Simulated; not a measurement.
# CoC: a trial structure relaxed

Aim: relax CoC from this start, CuAu (L1_0) type (P4/mmm, No. 123), and see where it ends.

Program: an electronic-structure code. Level of theory: DFT PBE, scalar-relativistic, plane waves, PAW. These are calculated values, not measurements.

**1. The structure to begin with**

The structure is tetragonal, space group P4/mmm (No. 123). Conventional cell: a = 2.413 Å, b = 2.413 Å, c = 3.163 Å, α = 90.00°, β = 90.00°, γ = 90.00°. Around Co (site symmetry 4/mmm) lie 8 C at 2.33 Å and 4 Co at 2.41 Å. C (site symmetry 4/mmm) is surrounded by 8 Co at 2.33 Å.

Structure file:

```
CELL_PARAMETERS angstrom
2.41323 0.00000 0.00000
0.00000 2.41323 0.00000
0.00000 0.00000 3.16306
ATOMIC_POSITIONS crystal
Co 0.50000 0.50000 0.50000
C 0.00000 0.00000 0.00000
```

This is candidate A: CuAu (L1_0) type (P4/mmm, No. 123).

**2. Probe: one point at the start (candidate A)**

input.yaml

```yaml
crystal:
  lattice:
    - [2.4132307967, 0.0, 0.0]
    - [0.0, 2.4132307967, 0.0]
    - [0.0, 0.0, 3.1630560799]
  atoms:
    - { symbol: Co, position: [0.5, 0.5, 0.5], spin: 3.0 }
    - { symbol: C, position: [0.0, 0.0, 0.0] }
basis:
  ecutwfc: 420
kpoints:
  mp_grid: { grid: [8, 8, 6] }
hamiltonian:
  xc: pbe
scf:
  occupations: { method: gaussian, width: 0.1 }
  lower_state_search: "off"
output:
  forces: true
  stress: true
  eigenvalues: true
  populations: true
magnetization:
  spin_polarized: true
```

Launch:

```bash
> dft run input.yaml --threads 1 --pin off --max-ram 2560MiB --backend cpu --events-out ev --progress --plain --runs-dir out
```

Output:

```text
[... 53 lines left out ...]
SCF 1 converged in 20 iterations: F = -5373.704476 eV  dr2 = 1.21e-11
SCF converged after 20 iterations
Magnetization: -0.0000 μB (10.5000 up, 10.5000 down)
Absolute magnetization: 0.0000 μB (∫|ρ↑−ρ↓|, with the PAW one-centre terms)
Spin contamination: 0.0000 ħ² per cell (⟨S²⟩ above its minimum at these occupations)
Per-site moments (μB) at R_I (Å): [(1.8847965074030122e-6, 0.9597229273058951), (-2.3002085892351217e-6, 0.9597229273058951)]
Free energy (F): -5373.704476 eV
Harris-Foulkes:  -5373.704476 eV  (|F-HF|=9.09e-13)
Internal energy: -5373.696086 eV  (E = F + TS)
E sigma→0 (E₀):  -5373.700281 eV
Entropy (-TS):   -0.008389 eV (-4.195 meV/atom)
Fermi energy:    15.144567 eV
--- Per-component energies (eV) ---
  E_band       = -272.812668
  E_kinetic    = 529.519613
  E_local      = -3364.827497  (includes V_loc(G=0)·N_el)
  E_nonlocal   = 485.486740
  E_hartree    = 1416.368861
  E_xc         = -203.377012
  E_vxc        = -259.929614  (∫ρ·V_xc dr)
  E_paw        = -1614.354438  (= ΣΔE_a)
  E_vpaw       = -495.799583  (= ΣTr[D̂ρ^β])
  E_aug_tail   = 0.000109  (compensation charges beyond the density's cutoff)
  E_ewald      = -2622.512463
  E_smearing   = -0.008389  (= −TS)
  E_closure    = -0.000000  (closes the sum)
  Σ components = -5373.704476   (vs F -5373.704476, Δ=0.00e0)
--- Forces (eV/Å), atoms counted from 1 ---
  atom   1  Co     0.00000000     0.00000000     0.00000000
  atom   2  C     -0.00000000    -0.00000000     0.00000000
  max |Σ_I F_I| component: 1.13e-28 eV/Å
--- Stress (GPa, compression-positive) ---
      -12.993921       0.000000       0.000000
        0.000000     -12.993921       0.000000
        0.000000       0.000000     -68.435735
  P = ⅓ Tr σ = -31.4745 GPa (-314.745 kbar)
--- Band table (eV; the first three rows and the last of 120) ---
  k-point 0 ↑: bands = ["-79.9135", "-43.2025", "-43.0872", "-43.0872", "0.4739", "11.6182", "11.7868", "12.5255", "14.4848", "14.4848", "15.0703", "17.7948", "17.7948", "20.5468", "30.4097", "31.7701"]
  k-point 1 ↑: bands = ["-79.9133", "-43.2058", "-43.0870", "-43.0870", "0.7807", "9.9959", "11.8156", "13.1641", "14.2291", "14.2291", "15.0733", "18.2170", "18.2170", "21.9161", "30.1615", "31.6516"]
  k-point 2 ↑: bands = ["-79.9130", "-43.2124", "-43.0866", "-43.0866", "1.5618", "7.8176", "11.8738", "13.5783", "13.8279", "13.8279", "15.0793", "18.9795", "18.9795", "24.4856", "29.4853", "31.4005"]
  k-point 59 ↓: bands = ["-79.8576", "-43.3013", "-43.3013", "-43.1641", "8.8692", "9.6074", "9.6074", "9.6192", "14.7719", "15.7899", "16.9015", "16.9015", "18.4387", "21.4726", "21.4726", "21.8485"]
--- Löwdin populations: 2 sites ---
  site symbol       q [e]    m [muB]
     0     Co     16.3002     0.0000
     1      C      4.5911    -0.0000
  spilling = 0.005177 (of n_electrons = 21.000000)
```

It took 5.9 s on 1 thread of Arm Neoverse V1, shared host; peak memory 0.28 GiB.

By site:

```
atom  Löwdin electrons
 Co1             16.30
  C2              4.59
```

Read-out: pressure -31.5 GPa, largest force 0.00 eV/Å, gap on this mesh none (metal). With stress or forces this large, a rough relaxation on a coarse mesh goes ahead of the careful one.

**3. Coarse relaxation (candidate A)**

Edit input.yaml of step 2 so:

```diff
@@ -6,3 +6,3 @@
   atoms:
-    - { symbol: Co, position: [0.5, 0.5, 0.5], spin: 3.0 }
+    - { symbol: Co, position: [0.5, 0.5, 0.5] }
     - { symbol: C, position: [0.0, 0.0, 0.0] }
@@ -21,4 +21,6 @@
   eigenvalues: true
-  populations: true
-magnetization:
-  spin_polarized: true
+relax:
+  adjacent_minimum: "off"
+  f_tol: 0.04
+  max_steps: 70
+  cell: { stress_tol: 0.4 }
```

Launch:

```bash
> dft run input.yaml --threads 1 --pin off --max-ram 2560MiB --backend cpu --events-out ev --progress --plain --runs-dir out
```

Output:

```text
Warning: RAYON_NUM_THREADS=1 ignored (pool sized by the plan → 1); use --threads N
Engine: dft, aarch64-unknown-linux-gnu
Pseudopotentials: kind: paw
Pseudopotential: Co, paw, valence charge 17, recommended cutoff 420 eV (normal), Co.paw
Pseudopotential: C, paw, valence charge 4, recommended cutoff 420 eV (normal), C.paw
Functional definition: PBE
  parameter kappa = 0.804
  parameter beta = 0.06672455060314922
  exchange = pbe_x(kappa = kappa, mu = beta*pi^2/3)
  correlation = pbe_c(beta = beta)
Crystal: 2 atoms, lattice volume = 18.421 Å³
Basis set: ecut = 420 eV, 355 PW (Γ), exchange–correlation on 36×36×48 points (8 copies of the dense FFT grid, shifted against one another)
Bands: 15, of which v1, the nominal top of the filled ones, is band 11 counted from 1 (10 counted from 0)
Symmetry: 16 space group operations
Space group: P4/mmm (ITA 123), of the structure as read, at distance tolerance 2.6e-5 Å
k-points: 60 of 384
Non-local potential: Co, projectors of the file, l = 0: 3, l = 1: 2, l = 2: 3, l = 3: 1
Non-local potential: C, projectors of the file, l = 0: 2, l = 1: 2, l = 2: 1
PAW form: soft (Blöchl's): semilocal exchange-correlation on the pseudo side does not see the compensation charge
PAW one-centre angular grid: Co, 590 points (default); XC on 64 Gauss nodes
PAW one-centre angular grid: C, 110 points (default); XC on 64 Gauss nodes
Initial density: superposition of atomic densities (neutral atoms: chi_scale 0, normalization atom), corrected by the library's trained network
Initial wavefunctions: pseudopotential atomic-orbital guess
Functional: x = pbe(κ = 0.804, μ = 0.2195149727645171), c = pbe(β = 0.06672455060314922)
SCF iter   1: F=—  HF=-5373.704394 eV  |F-HF|=—  |Δ(HF+E_count)|=         —  Δρ=9.43e-3  dr2=5.53e-3  ethr=1.77e-3  ⟨swp⟩=4.3  Hψ=3859  notcnv=0
preconditioner: auto → none  [metal: Δε(μ)=0.021 eV  Ē_g=9.196 eV  σ=0.100 eV  W_gap=0.12  n_scr=6 (ndim 8)  ℏωp=31.2 eV  f_vac=0.000  D(μ)=1.62/eV (n_scr^D=20)  sad-step TF]
SCF iter   2: F=—  HF=-5373.704465 eV  |F-HF|=—  |Δ(HF+E_count)|=   7.16e-5  Δρ=5.19e-3  dr2=2.10e-3  ethr=2.63e-5  ⟨swp⟩=1.1  Hψ=1385  notcnv=0
SCF iter   3: F=—  HF=-5373.704492 eV  |F-HF|=—  |Δ(HF+E_count)|=   2.64e-5  Δρ=1.13e-3  dr2=8.95e-5  ethr=1.00e-5  ⟨swp⟩=1.0  Hψ=886  notcnv=0
SCF iter   4: F=—  HF=-5373.704475 eV  |F-HF|=—  |Δ(HF+E_count)|=   1.65e-5  Δρ=1.57e-4  dr2=1.10e-6  ethr=4.26e-7  ⟨swp⟩=1.9  Hψ=1232  notcnv=0
iter 5 did not close the SCF: its close was put off for the readings that it lacked (scf_convergence_deferred on its scf_iter line)
SCF iter   5: F=-5373.704476 eV  HF=-5373.704476 eV  |F-HF|=1.07e-9  |Δ(HF+E_count)|=   4.60e-7  Δρ=2.89e-5  dr2=6.90e-8  ethr=5.24e-9  ⟨swp⟩=2.3  Hψ=1286  notcnv=0
SCF iter   6: F=-5373.704476 eV  HF=-5373.704476 eV  |F-HF|=9.53e-9  |Δ(HF+E_count)|=   3.18e-8  Δρ=1.00e-5  dr2=1.04e-8  ethr=3.29e-10  ⟨swp⟩=3.3  Hψ=3271  notcnv=0
SCF 1 converged in 6 iterations: F = -5373.704476 eV  dr2 = 1.04e-8
relax step   1: F+E_penalty+E_count = -5373.70447563 eV  Δ(F+E_penalty+E_count) = +0.000e0 eV  max|allowed force component| = 5.093e-29 eV/Å  Δτ_max = 0.0000 Å  P = -31.474 GPa  Ω = 18.421 Å³  (6 SCF iters, dr2 threshold 1.00e-7 eV, accepted)
Crystal: 2 atoms, lattice volume = 17.462 Å³
Basis set: ecut = 420 eV, 347 PW (Γ), exchange–correlation on 36×36×48 points (8 copies of the dense FFT grid, shifted against one another)
Initial density: handed on by an earlier stage of this run
Initial wavefunctions: those handed on with the density
iter 1 solved again at ethr=4.82e-4 eV; its pass at ethr=3.10e-3 eV (dr2=1.01e-1 eV) is discarded
SCF iter   1: F=—  HF=-5374.079245 eV  |F-HF|=—  |Δ(HF+E_count)|=         —  Δρ=2.72e-2  dr2=1.03e-1  ethr=4.82e-4  ⟨swp⟩=1.0  Hψ=5394  notcnv=0
preconditioner: auto → none  [metal: Δε(μ)=0.033 eV  Ē_g=9.731 eV  σ=0.100 eV  W_gap=0.18  n_scr=6 (ndim 8)  ℏωp=32.0 eV  f_vac=0.000  D(μ)=1.58/eV (n_scr^D=18)]
SCF iter   2: F=—  HF=-5374.070878 eV  |F-HF|=—  |Δ(HF+E_count)|=   8.37e-3  Δρ=9.42e-3  dr2=1.45e-2  ethr=4.82e-4  ⟨swp⟩=1.7  Hψ=975  notcnv=0
SCF iter   3: F=—  HF=-5374.069579 eV  |F-HF|=—  |Δ(HF+E_count)|=   1.30e-3  Δρ=2.03e-3  dr2=4.69e-4  ethr=6.92e-5  ⟨swp⟩=1.0  Hψ=900  notcnv=0
SCF iter   4: F=—  HF=-5374.069534 eV  |F-HF|=—  |Δ(HF+E_count)|=   4.51e-5  Δρ=3.17e-4  dr2=3.00e-6  ethr=2.23e-6  ⟨swp⟩=2.2  Hψ=1258  notcnv=0
SCF iter   5: F=—  HF=-5374.069521 eV  |F-HF|=—  |Δ(HF+E_count)|=   1.36e-5  Δρ=7.66e-5  dr2=2.94e-7  ethr=1.43e-8  ⟨swp⟩=2.1  Hψ=1401  notcnv=0
SCF iter   6: F=-5374.069521 eV  HF=-5374.069521 eV  |F-HF|=9.21e-9  |Δ(HF+E_count)|=   3.06e-7  Δρ=1.06e-5  dr2=3.48e-9  ethr=9.52e-10  ⟨swp⟩=5.1  Hψ=4031  notcnv=0
SCF 2 converged in 6 iterations: F = -5374.069521 eV  dr2 = 3.48e-9
relax step   2: F+E_penalty+E_count = -5374.06952082 eV  Δ(F+E_penalty+E_count) = -3.650e-1 eV  max|allowed force component| = 4.969e-28 eV/Å  Δτ_max = 0.0000 Å  P = -26.006 GPa  Ω = 17.462 Å³  energy of the carried Pulay correction = +1.966e-3 eV  (6 SCF iters, dr2 threshold 2.00e-7 eV, accepted)
Crystal: 2 atoms, lattice volume = 16.427 Å³
Basis set: ecut = 420 eV, 313 PW (Γ), exchange–correlation on 36×36×48 points (8 copies of the dense FFT grid, shifted against one another)
iter 1 solved again at ethr=6.75e-4 eV; its pass at ethr=3.10e-3 eV (dr2=1.42e-1 eV) is discarded
SCF iter   1: F=—  HF=-5374.379545 eV  |F-HF|=—  |Δ(HF+E_count)|=         —  Δρ=3.27e-2  dr2=1.41e-1  ethr=6.75e-4  ⟨swp⟩=1.0  Hψ=6184  notcnv=0
preconditioner: auto → none  [metal: Δε(μ)=0.043 eV  Ē_g=10.368 eV  σ=0.100 eV  W_gap=0.23  n_scr=6 (ndim 8)  ℏωp=33.0 eV  f_vac=0.000  D(μ)=1.66/eV (n_scr^D=18)]
SCF iter   2: F=—  HF=-5374.367111 eV  |F-HF|=—  |Δ(HF+E_count)|=   1.24e-2  Δρ=1.17e-2  dr2=2.09e-2  ethr=6.74e-4  ⟨swp⟩=1.6  Hψ=965  notcnv=0
SCF iter   3: F=—  HF=-5374.365037 eV  |F-HF|=—  |Δ(HF+E_count)|=   2.07e-3  Δρ=1.94e-3  dr2=4.33e-4  ethr=9.96e-5  ⟨swp⟩=1.0  Hψ=900  notcnv=0
SCF iter   4: F=—  HF=-5374.364998 eV  |F-HF|=—  |Δ(HF+E_count)|=   3.91e-5  Δρ=3.91e-4  dr2=4.29e-6  ethr=2.06e-6  ⟨swp⟩=2.2  Hψ=1489  notcnv=0
SCF iter   5: F=—  HF=-5374.364991 eV  |F-HF|=—  |Δ(HF+E_count)|=   6.84e-6  Δρ=1.03e-4  dr2=3.07e-7  ethr=2.04e-8  ⟨swp⟩=2.3  Hψ=1448  notcnv=0
SCF iter   6: F=-5374.364991 eV  HF=-5374.364991 eV  |F-HF|=2.12e-9  |Δ(HF+E_count)|=   7.00e-7  Δρ=1.48e-5  dr2=8.48e-9  ethr=9.52e-10  ⟨swp⟩=6.9  Hψ=4588  notcnv=0
SCF 3 converged in 6 iterations: F = -5374.364991 eV  dr2 = 8.48e-9
relax step   3: F+E_penalty+E_count = -5374.36499141 eV  Δ(F+E_penalty+E_count) = -2.955e-1 eV  max|allowed force component| = 1.903e-29 eV/Å  Δτ_max = 0.0000 Å  P = -15.676 GPa  Ω = 16.427 Å³  energy of the carried Pulay correction = +4.201e-3 eV  (6 SCF iters, dr2 threshold 2.00e-7 eV, accepted)
[... 10 lines left out ...]
relax step   4: F+E_penalty+E_count = -5374.52686705 eV  Δ(F+E_penalty+E_count) = -1.619e-1 eV  max|allowed force component| = 9.861e-32 eV/Å  Δτ_max = 0.0000 Å  P = -16.301 GPa  Ω = 16.334 Å³  energy of the carried Pulay correction = +4.478e-3 eV  (6 SCF iters, dr2 threshold 2.00e-7 eV, accepted)
[... 11 lines left out ...]
relax step   5: F+E_penalty+E_count = -5374.60239934 eV  Δ(F+E_penalty+E_count) = -7.553e-2 eV  max|allowed force component| = 6.409e-30 eV/Å  Δτ_max = 0.0000 Å  P = +6.401 GPa  Ω = 15.066 Å³  energy of the carried Pulay correction = +7.391e-3 eV  (6 SCF iters, dr2 threshold 2.00e-7 eV, accepted)
[... 13 lines left out ...]
relax step   6: F+E_penalty+E_count = -5374.60880855 eV  Δ(F+E_penalty+E_count) = -6.409e-3 eV  max|allowed force component| = 7.652e-29 eV/Å  Δτ_max = 0.0000 Å  P = +0.100 GPa  Ω = 15.363 Å³  energy of the carried Pulay correction = +6.707e-3 eV  (6 SCF iters, dr2 threshold 2.00e-7 eV, accepted)
[... 13 lines left out ...]
relax step   7: F+E_penalty+E_count = -5374.60970010 eV  Δ(F+E_penalty+E_count) = -8.916e-4 eV  max|allowed force component| = 0.000e0 eV/Å  Δτ_max = 0.0000 Å  P = -0.139 GPa  Ω = 15.371 Å³  energy of the carried Pulay correction = +6.701e-3 eV  (6 SCF iters, dr2 threshold 2.00e-7 eV, accepted)
[... 12 lines left out ...]
relax step   8: F+E_penalty+E_count = -5374.60807980 eV  Δ(F+E_penalty+E_count) = +1.620e-3 eV  max|allowed force component| = 0.000e0 eV/Å  Δτ_max = 0.0000 Å  P = -0.158 GPa  Ω = 15.371 Å³  stress off target by 6.10e-1 GPa  SCF on the basis re-selected at this cell (its energy is not comparable with the rows above)  (6 SCF iters)
[... 14 lines left out ...]
relax step   9: F+E_penalty+E_count = -5374.60825554 eV  Δ(F+E_penalty+E_count) = -1.757e-4 eV  max|allowed force component| = 9.861e-32 eV/Å  Δτ_max = 0.0000 Å  P = -0.024 GPa  Ω = 15.361 Å³  energy of the carried Pulay correction = +2.184e-5 eV  (6 SCF iters, dr2 threshold 2.00e-7 eV, accepted)
iter 1 solved again at ethr=2.90e-9 eV; its pass at ethr=3.10e-3 eV (dr2=6.09e-7 eV) is discarded
SCF iter   1: F=—  HF=-5374.608210 eV  |F-HF|=—  |Δ(HF+E_count)|=         —  Δρ=2.22e-5  dr2=9.78e-9  ethr=2.90e-9  ⟨swp⟩=3.5  Hψ=6847  notcnv=0
preconditioner: auto → none  [metal: Δε(μ)=0.011 eV  Ē_g=11.211 eV  σ=0.100 eV  W_gap=0.06  n_scr=6 (ndim 8)  ℏωp=34.2 eV  f_vac=0.000  D(μ)=2.86/eV (n_scr^D=56)]
SCF iter   2: F=—  HF=-5374.608220 eV  |F-HF|=—  |Δ(HF+E_count)|=   9.72e-6  Δρ=1.12e-5  dr2=2.31e-9  ethr=4.66e-11  ⟨swp⟩=2.1  Hψ=1524  notcnv=0
iter 3 did not close the SCF: its close was put off for the readings that it lacked (scf_convergence_deferred on its scf_iter line)
SCF iter   3: F=-5374.608220 eV  HF=-5374.608220 eV  |F-HF|=2.27e-11  |Δ(HF+E_count)|=   8.26e-9  Δρ=1.13e-6  dr2=5.67e-11  ethr=1.10e-11  ⟨swp⟩=2.1  Hψ=1212  notcnv=0
iter 4 did not close the SCF: its close was put off for the readings that it lacked (scf_convergence_deferred on its scf_iter line)
SCF iter   4: F=-5374.608220 eV  HF=-5374.608220 eV  |F-HF|=0.00e0  |Δ(HF+E_count)|=  2.27e-11  Δρ=2.51e-7  dr2=3.60e-12  ethr=1.00e-12  ⟨swp⟩=2.5  Hψ=1439  notcnv=0
iter 5 did not close the SCF: its close was put off for the readings that it lacked (scf_convergence_deferred on its scf_iter line)
SCF iter   5: F=-5374.608220 eV  HF=-5374.608220 eV  |F-HF|=1.82e-12  |Δ(HF+E_count)|=  2.73e-12  Δρ=7.22e-8  dr2=2.20e-13  ethr=1.00e-12  ⟨swp⟩=1.0  Hψ=900  notcnv=0
iter 6 did not close the SCF: its close was put off for the readings that it lacked (scf_convergence_deferred on its scf_iter line)
SCF iter   6: F=-5374.608220 eV  HF=-5374.608220 eV  |F-HF|=1.82e-12  |Δ(HF+E_count)|=  9.09e-13  Δρ=2.94e-8  dr2=2.86e-14  ethr=1.00e-12  ⟨swp⟩=1.0  Hψ=900  notcnv=0
SCF iter   7: F=-5374.608220 eV  HF=-5374.608220 eV  |F-HF|=9.09e-13  |Δ(HF+E_count)|=    0.00e0  Δρ=3.87e-9  dr2=4.97e-16  ethr=1.00e-12  ⟨swp⟩=1.0  Hψ=2040  notcnv=0
SCF 10 converged in 7 iterations: F = -5374.608220 eV  dr2 = 4.97e-16
relax step  10: F+E_penalty+E_count = -5374.60822004 eV  Δ(F+E_penalty+E_count) = +3.550e-5 eV  max|allowed force component| = 6.311e-30 eV/Å  Δτ_max = 0.0000 Å  P = -0.028 GPa  Ω = 15.361 Å³  stress off target by 7.78e-2 GPa  SCF on the basis re-selected at this cell (its energy is not comparable with the rows above)  (7 SCF iters)
basis re-selected at this cell: Δ(F+E_penalty+E_count) = +3.550e-5 eV, ΔP = -0.004 GPa vs the last step (what re-selecting the basis moved, of the pressure what is left beyond the Pulay correction that the steps carried, after the strain that the cell walked since its last selection, with what the two solves' SCF thresholds leave and, on support functions, any second-order correction that the steps lacked; it is no measure of the basis error at this ecutwfc). This SCF's stress stands 7.78e-2 GPa from its target on what of the cell is left free (relax.cell.stress_tol is 4.00e-1 GPa) and its largest allowed force component is 6.31e-30 eV/Å (relax.f_tol is 4.00e-2 eV/Å): within both
SCF converged after 7 iterations
Free energy (F): -5374.608220 eV
Harris-Foulkes:  -5374.608220 eV  (|F-HF|=9.09e-13)
Internal energy: -5374.593909 eV  (E = F + TS)
E sigma→0 (E₀):  -5374.601064 eV
Entropy (-TS):   -0.014311 eV (-7.156 meV/atom)
Fermi energy:    19.093824 eV
--- Per-component energies (eV) ---
  E_band       = -205.182360
  E_kinetic    = 539.318971
  E_local      = -3039.981465  (includes V_loc(G=0)·N_el)
  E_nonlocal   = 483.023979
  E_hartree    = 1285.578218
  E_xc         = -206.974654
  E_vxc        = -264.803749  (∫ρ·V_xc dr)
  E_paw        = -1613.373346  (= ΣΔE_a)
  E_vpaw       = -493.896601  (= ΣTr[D̂ρ^β])
  E_aug_tail   = 0.000071  (compensation charges beyond the density's cutoff)
  E_ewald      = -2822.185682
  E_smearing   = -0.014311  (= −TS)
  E_closure    = 0.000000  (closes the sum)
  Σ components = -5374.608220   (vs F -5374.608220, Δ=0.00e0)
--- Forces (eV/Å), atoms counted from 1 ---
  atom   1  Co     0.00000000    -0.00000000     0.00000000
  atom   2  C      0.00000000     0.00000000     0.00000000
  max |Σ_I F_I| component: 1.26e-29 eV/Å
--- Stress (GPa, compression-positive) ---
       -0.003199       0.000000       0.000000
        0.000000      -0.003199       0.000000
        0.000000       0.000000      -0.077764
  P = ⅓ Tr σ = -0.0281 GPa (-0.281 kbar)
--- Band table (eV; the first three rows and the last of 60) ---
  k-point 0: bands = ["-76.5281", "-39.7357", "-39.7357", "-39.7317", "2.7618", "14.9355", "14.9621", "18.0649", "18.0649", "18.1100", "19.5882", "19.9257", "19.9257", "29.7619", "34.2396"]
  k-point 1: bands = ["-76.5236", "-39.7755", "-39.7318", "-39.7318", "3.3344", "14.3191", "15.0727", "17.1544", "17.1544", "18.1398", "18.7136", "21.1288", "21.1288", "30.5694", "34.3587"]
  k-point 2: bands = ["-76.5147", "-39.8628", "-39.7242", "-39.7242", "4.9195", "11.7431", "15.3596", "16.1708", "16.1708", "18.2000", "18.7364", "22.8339", "22.8339", "31.5114", "34.1246"]
  k-point 59: bands = ["-76.4698", "-39.8887", "-39.8887", "-39.8576", "11.7767", "11.7767", "11.7838", "12.5781", "18.9585", "19.0043", "22.4043", "22.4043", "22.5023", "25.4871", "25.4871"]
--- Relaxed structure (8 steps of the walk, 8 accepted, 2 SCFs on fresh bases) ---
  F+E_penalty+E_count = -5374.60822004 eV   max|allowed force component| = 6.311e-30 eV/Å   (the final SCF, on the basis selected at the relaxed cell)
  cell:  # Å, volume = 15.3614 Å³
    - [2.474752777562429, 0.0, 0.0]
    - [8.799158599582136e-35, 2.474752777562429, 0.0]
    - [0.0, 0.0, 2.50823243389821]
  atoms:
    - { symbol: Co, position: [0.5, 0.5, 0.5] }
    - { symbol: C, position: [-5.1438181385957594e-36, 1.0862418985860363e-36, 0.0] }
```

Run time: 16 s. Hardware: 1 thread of Arm Neoverse V1, shared host; peak memory 0.3 GiB.

The steps of the relaxation:

| step | energy from step 1 (eV/cell) | largest force component (eV/Å) | pressure (GPa) | volume (Å³) |
| --- | --- | --- | --- | --- |
| 1 | 0.0000 | 0.0000 | -31.47 | 18.42 |
| 2 | -0.3650 | 0.0000 | -26.01 | 17.46 |
| 3 | -0.6605 | 0.0000 | -15.68 | 16.43 |
| 4 | -0.8224 | 0.0000 | -16.30 | 16.33 |
| 5 | -0.8979 | 0.0000 | 6.40 | 15.07 |
| 6 | -0.9043 | 0.0000 | 0.10 | 15.36 |
| 7 | -0.9052 | 0.0000 | -0.14 | 15.37 |
| 8 | -0.9036 | 0.0000 | -0.16 | 15.37 |
| 9 | -0.9038 | 0.0000 | -0.02 | 15.36 |
| 10 | -0.9037 | 0.0000 | -0.03 | 15.36 |

Step 1 is the start. Steps 8, 10 each repeat the geometry before them on a plane-wave basis chosen anew, so the energy can jump there without any move.

|  | before | after | change |
| --- | --- | --- | --- |
| a (Å) | 2.413 | 2.475 | +2.5 % |
| b (Å) | 2.413 | 2.475 | +2.5 % |
| c (Å) | 3.163 | 2.508 | -20.7 % |
| volume (Å³/atom) | 9.21 | 7.68 | -16.6 % |
| shortest distance (Å) | 2.327 | 2.153 | -7.5 % |
| space group (0.01 Å) | P4/mmm | P4/mmm | same |

The run keeps the 16 symmetry operations of the start, so it could not have lowered the symmetry.

[end of part 1 of 2]
